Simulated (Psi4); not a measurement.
**quartet SiCNCl2 at 3 levels**

We compute a comparison of 3 runs (U-r2SCAN/def2-SVP, UBLYP/def2-SVP, UPBE/def2-SVP) of quartet SiCNCl2. 

The results are computed with Psi4 1.11.

3 further runs of the same task are left out: 3 that didn't finish. Runs told in other sessions of the task aren't counted.

## 1. The molecule

SiCNCl2 has 5 atoms, charge 0, and is taken as a quartet. As SMILES of the parent species, `N#C[Si](Cl)Cl`. The shape is that of a PBE0-D4/def2-TZVP optimisation. That shape belongs to the parent species and isn't relaxed for this state.

Bond lengths: N1–C2 1.153 Å, C2–Si3 1.837 Å, Si3–Cl4 2.030 Å, Si3–Cl5 2.030 Å. Angles: N1–C2–Si3 173.8°, C2–Si3–Cl4 108.0°, C2–Si3–Cl5 108.0°, Cl4–Si3–Cl5 112.0°.

## 2. A single-point energy at U-r2SCAN/def2-SVP (run 1)

ccl2nsi.dat reads:

```
memory 2.2 GB

molecule {
  0 4
  N      1.201600    -1.321300     1.493500
  C      0.679800    -0.711000     0.665600
  Si    -0.019800     0.182100    -0.779800
  Cl    -1.952900    -0.397300    -0.997900
  Cl     0.141100     2.173800    -0.422800
  units angstrom
  symmetry c1
}

set globals {
  reference            uks
  puream               true
  e_convergence        1e-09
  d_convergence        1e-08
  scf_type             pk
  dft_radial_points    99
  dft_spherical_points 590
  maxiter              100
}

e, wfn = energy('r2scan/def2-SVP', return_wfn=True)
oeprop(wfn, 'MAYER_INDICES', 'QUADRUPOLE', 'LOWDIN_CHARGES')
```

The run is started by

```sh
$ psi4 ccl2nsi.dat ccl2nsi.out -n 1
```

ccl2nsi.out:

```text
[...]
  Running in c1 symmetry.
[...]
  Nuclear repulsion =  295.386725315522369
[...]
  Multiplicity = 4
[...]
  Nalpha       = 32
  Nbeta        = 29
[...]
    Number of basis functions: 82
[...]
   @UKS iter   1: -1301.35572542218620    5.66835e-01   1.08797e-02 DIIS/ADIIS
[...]
   @UKS iter  17: -1301.99343791487286   -7.04858e-12   8.01009e-09 DIIS
[...]
   @S^2 Observed:                3.758779090E+00
[...]
  @UKS Final Energy: -1301.99343791487286
   => Energetics <=
    Nuclear Repulsion Energy =            295.3867253155223693
    One-Electron Energy =               -2383.5932363894626178
    Two-Electron Energy =                 875.8489836350490805
    DFT Exchange-Correlation Energy =     -89.6359104759816034
    Empirical Dispersion Energy =           0.0000000000000000
    VV10 Nonlocal Energy =                  0.0000000000000000
    Total Energy =                      -1301.9934379148728567
  UHF NO Occupations:
  HONO-2 :   30  A 1.0000000
  HONO-1 :   31  A 1.0000000
[...]
 Multipole Moments:
 ------------------------------------------------------------------------------------
     Multipole            Electronic (a.u.)      Nuclear  (a.u.)        Total (a.u.)
 ------------------------------------------------------------------------------------
 L = 1.  Multiply by 2.5417464519 to convert [e a0] to [Debye]
 Dipole X            :         -1.2325788            1.0854580           -0.1471208
 Dipole Y            :          1.2641250           -1.0308961            0.2332289
 Dipole Z            :         -1.1631147            0.6563652           -0.5067495
 Magnitude           :                                                    0.5769188
 L = 2.  Multiply by 1.3450342976 to convert [e a0^2] to [Debye ang]
 Quadrupole XX       :       -295.6481217          258.5447193          -37.1034023
 Quadrupole XY       :        -35.1772785           36.4113126            1.2340341
[...]
```

Wall time 25 s (1 thread of AMD EPYC 9R45 (Zen 5), shared host); peak memory 1.5 GiB.

## 3. A single-point energy at UBLYP/def2-SVP (run 2)

calc.inp reads:

```
memory 2200 MB

molecule {
  0 4
  N      1.201600    -1.321300     1.493500
  C      0.679800    -0.711000     0.665600
  Si    -0.019800     0.182100    -0.779800
  Cl    -1.952900    -0.397300    -0.997900
  Cl     0.141100     2.173800    -0.422800
  symmetry c1
  no_reorient
  no_com
}

set reference uks
set puream true
set e_convergence 1e-09
set d_convergence 1e-08
set scf_type pk
set dft_radial_points 99
set dft_spherical_points 590
set maxiter 100

energy('blyp/def2-SVP')
print_variables()
```

The run is started by

```sh
$ psi4 calc.inp calc.out -n 1
```

calc.out:

```text
[...]
  Running in c1 symmetry.
[...]
  Nuclear repulsion =  295.386725315522369
[...]
  Multiplicity = 4
[...]
  Nalpha       = 32
  Nbeta        = 29
[...]
    Number of basis functions: 82
[...]
   @UKS iter   1: -1301.33297346730842    7.31344e-01   1.22003e-02 ADIIS/DIIS
[...]
   @UKS iter  18: -1302.08659179750498   -3.63798e-12   6.63813e-09 DIIS
[...]
   @S^2 Observed:                3.753542239E+00
[...]
    Orbital Energies [Eh]
    ---------------------
    Alpha Occupied:
       1A   -100.739775     2A   -100.739710     3A    -65.555021
       4A    -14.048431     5A     -9.976794     6A     -9.208125
       7A     -9.208076     8A     -7.043534     9A     -7.043531
      10A     -7.039147    11A     -7.039142    12A     -7.036924
      13A     -7.036922    14A     -5.139237    15A     -3.563146
      16A     -3.561979    17A     -3.560564    18A     -0.869100
      19A     -0.798824    20A     -0.776694    21A     -0.538042
      22A     -0.430233    23A     -0.401373    24A     -0.369907
      25A     -0.359112    26A     -0.342260    27A     -0.335933
      28A     -0.319538    29A     -0.319278    30A     -0.310337
      31A     -0.208567    32A     -0.092662
[...]
  @UKS Final Energy: -1302.08659179750498
   => Energetics <=
    Nuclear Repulsion Energy =            295.3867253155223693
    One-Electron Energy =               -2383.8907548718316320
    Two-Electron Energy =                 876.1278262374545420
    DFT Exchange-Correlation Energy =     -89.7103884786499606
    Empirical Dispersion Energy =           0.0000000000000000
    VV10 Nonlocal Energy =                  0.0000000000000000
    Total Energy =                      -1302.0865917975049797
  UHF NO Occupations:
  HONO-2 :   30  A 1.0000000
  HONO-1 :   31  A 1.0000000
[...]
 Multipole Moments:
 ------------------------------------------------------------------------------------
     Multipole            Electronic (a.u.)      Nuclear  (a.u.)        Total (a.u.)
 ------------------------------------------------------------------------------------
 L = 1.  Multiply by 2.5417464519 to convert [e a0] to [Debye]
 Dipole X            :         34.6811295          -35.1258513           -0.4447218
 Dipole Y            :        -35.8382866           36.3485041            0.5102174
 Dipole Z            :         38.3066808          -38.9680424           -0.6613617
 Magnitude           :                                                    0.9463079
[...]
```

Run time: 11 s. Hardware: 1 thread of AMD EPYC 9R45 (Zen 5), shared host; peak memory 0.77 GiB.

## 4. Energy and gradient at UPBE/def2-SVP (run 3)

job.dat reads:

```
memory 2200 MB

molecule {
  0 4
  N      1.201600    -1.321300     1.493500
  C      0.679800    -0.711000     0.665600
  Si    -0.019800     0.182100    -0.779800
  Cl    -1.952900    -0.397300    -0.997900
  Cl     0.141100     2.173800    -0.422800
  symmetry c1
  no_reorient
  no_com
}

set reference uks
set puream true
set e_convergence 1e-09
set d_convergence 1e-08
set scf_type pk
set dft_radial_points 99
set dft_spherical_points 590
set maxiter 100

energy_value, wavefunction = gradient("pbe/def2-SVP", return_wfn=True)
oeprop(wavefunction, "MULLIKEN_CHARGES", "QUADRUPOLE", "WIBERG_LOWDIN_INDICES", title="PBE")
```

The run is started by

```sh
$ psi4 -n 1 job.dat job.out
```

job.out:

```text
[...]
  Running in c1 symmetry.
[...]
  Nuclear repulsion =  295.386725315522369
[...]
  Multiplicity = 4
[...]
  Nalpha       = 32
  Nbeta        = 29
[...]
    Number of basis functions: 82
[...]
   @UKS iter   1: -1300.78047711429713    6.92826e-01   1.17354e-02 ADIIS/DIIS
[...]
   @UKS iter  17: -1301.48868421525890   -5.02496e-11   9.53140e-09 DIIS
[...]
   @S^2 Observed:                3.753785434E+00
[...]
  @UKS Final Energy: -1301.48868421525890
   => Energetics <=
    Nuclear Repulsion Energy =            295.3867253155223693
    One-Electron Energy =               -2383.7052661432289824
    Two-Electron Energy =                 875.9221927549886004
    DFT Exchange-Correlation Energy =     -89.0923361425406313
    Empirical Dispersion Energy =           0.0000000000000000
    VV10 Nonlocal Energy =                  0.0000000000000000
    Total Energy =                      -1301.4886842152588997
  UHF NO Occupations:
  HONO-2 :   30  A 1.0000000
  HONO-1 :   31  A 1.0000000
[...]
  -Total Gradient:
     Atom            X                  Y                   Z
    ------   -----------------  -----------------  -----------------
       1       -0.118207184859     0.139033240919    -0.191015715027
       2        0.122210982456    -0.146109981915     0.208052776350
       3       -0.044255969757     0.040238258307    -0.018761796039
       4        0.033671792723     0.000055883311     0.004585161742
       5        0.006571357725    -0.033210316360    -0.002858938127
[...]
 Multipole Moments:
 ------------------------------------------------------------------------------------
     Multipole            Electronic (a.u.)      Nuclear  (a.u.)        Total (a.u.)
 ------------------------------------------------------------------------------------
 L = 1.  Multiply by 2.5417464519 to convert [e a0] to [Debye]
 Dipole X            :         34.7194517          -35.1258513           -0.4063996
 Dipole Y            :        -35.8784739           36.3485041            0.4700302
 Dipole Z            :         38.3468550          -38.9680424           -0.6211874
 Magnitude           :                                                    0.8786141
 L = 2.  Multiply by 1.3450342976 to convert [e a0^2] to [Debye ang]
 Quadrupole XX       :       -314.9862700          278.7520506          -36.2342194
 Quadrupole XY       :        -14.2479458           15.4989658            1.2510200
[...]
```

It took 14 s on 1 thread of AMD EPYC 9R45 (Zen 5), shared host; peak memory 0.77 GiB.

## 5. Overview of the runs

```csv
run,level,task,energy (Eh),dipole moment (D),HOMO energy (eV),⟨S²⟩,wall time
1,U-r2SCAN/def2-SVP,energy,-1301.993438,1.47,-3.62,3.759,25 s
2,UBLYP/def2-SVP,energy,-1302.086592,2.41,-2.52,3.754,11 s
3,UPBE/def2-SVP,gradient,-1301.488684,2.23,-2.88,3.754,14 s
```

## 6. Results

```
                                 quantity           value
                      run 3: total energy  -1301.48868 Eh
                     run 3: dipole moment          2.23 D
run 3: HOMO energy (highest over α and β)        -2.88 eV
                              run 3: ⟨S²⟩           3.754
          run 3: largest force on an atom     14.505 eV/Å
```

What this shows: The dipole moment (its size) runs from 1.47 D (U-r2SCAN/def2-SVP) to 2.41 D (UBLYP/def2-SVP). Totals of different functionals can't be ranked against each other. All runs together took 49 s, the longest 25 s.
